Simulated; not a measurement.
# C2H6AlI: the cost of one run

Computed with an electronic-structure code through its Python package. Level of theory: CAM-B3LYP/def2-SVP.

**1. Starting point**

Bond lengths: C1–C2 1.459 Å, C2–Al3 1.992 Å, Al3–I4 2.534 Å, C1–H5 1.159 Å, C1–H6 1.144 Å, C1–H7 1.135 Å, C2–H8 1.131 Å, C2–H9 1.096 Å, Al3–H10 1.637 Å. Angles (14 of 15 angles, heavy atoms first): C1–C2–Al3 110.5°, C2–Al3–I4 122.7°, C1–C2–H8 108.8°, C1–C2–H9 110.5°, Al3–C2–H8 107.8°, Al3–C2–H9 110.3°, C2–C1–H5 112.0°, C2–C1–H6 112.7°, C2–C1–H7 113.6°, C2–Al3–H10 118.1°, I4–Al3–H10 119.2°, H8–C2–H9 108.9°, H5–C1–H6 104.8°, H5–C1–H7 107.2°.

No structure file is read: the coordinates are typed or built in the script.

**2. The code**

The input, scan_c2h6ali.py:

```python
import dft as az
from ase import Atoms
import numpy as np


def main() -> None:
    atoms = Atoms(["C", "C", "Al", "I", "H", "H", "H", "H", "H", "H"], positions=[
        (-0.7734, 0.8805, 0.4311),
        (-0.0692, -0.3727, 0.6784),
        (1.1317, -0.81, -0.8494),
        (0.2801, -1.1275, -3.2146),
        (-1.4364, 0.827, -0.518),
        (-1.4938, 1.1566, 1.2753),
        (-0.084, 1.7733, 0.3083),
        (0.574, -0.2543, 1.6011),
        (-0.7835, -1.1872, 0.8458),
        (2.7375, -0.9369, -0.5551),
    ])
    system = az.Crystal.molecule_from_ase(atoms)

    symbols = [site.symbol for site in system.cartesian_sites]
    start = np.array([site.position_ang for site in system.cartesian_sites])
    axis = (start[5] - start[0]) / np.linalg.norm(start[5] - start[0])
    moving = [5]
    lengths, energies = [0.97, 1.05, 1.14, 1.26, 1.43, 1.72, 2.06, 2.52], []
    for length in lengths:
        xyz = start.copy()
        xyz[moving] += (length - np.linalg.norm(start[5] - start[0])) * axis
        point = az.Crystal.molecule()
        for symbol, place in zip(symbols, xyz):
            point = point.atom(symbol, place.tolist())
        calc = (
            point.calculation()
            .basis(gaussian="def2-SVP")
            .functional("cam_b3lyp")
        )
        summary = calc.run(threads=1, backend="cpu").report
        energies.append(summary["free_energy_ev"])
        print(f"r = {length:6.3f} A  E = {energies[-1]:.5f} eV  <S^2> = {abs(summary['mean_field']['state']['spin_squared']):.3f}")

    print("energy above the lowest point (eV):", [round(e - min(energies), 3) for e in energies])


if __name__ == "__main__":
    main()
```

**3. The input behind the calls**

The engine receives this input (first run):

```yaml
crystal:
  periodic: [false, false, false]
  atoms:
    - { symbol: C, position_ang: [-0.7734, 0.8805, 0.4311] }
    - { symbol: C, position_ang: [-0.0692, -0.3727, 0.6784] }
    - { symbol: Al, position_ang: [1.1317, -0.81, -0.8494] }
    - { symbol: I, position_ang: [0.2801, -1.1275, -3.2146] }
    - { symbol: H, position_ang: [-1.4364, 0.827, -0.518] }
    - { symbol: H, position_ang: [-1.384428294642138, 1.1146822767222297, 1.1471328794237827] }
    - { symbol: H, position_ang: [-0.084, 1.7733, 0.3083] }
    - { symbol: H, position_ang: [0.574, -0.2543, 1.6011] }
    - { symbol: H, position_ang: [-0.7835, -1.1872, 0.8458] }
    - { symbol: H, position_ang: [2.7375, -0.9369, -0.5551] }
basis:
  gaussian:
    orbitals: def2-SVP
hamiltonian:
  xc: cam_b3lyp
```

**4. Launch**

Launch:

```bash
$ python scan_c2h6ali.py
```

Q: Estimate wall time and peak memory on 1 thread of Arm Neoverse V2, shared host.

About 39 s, with a peak of 0.32 GiB.
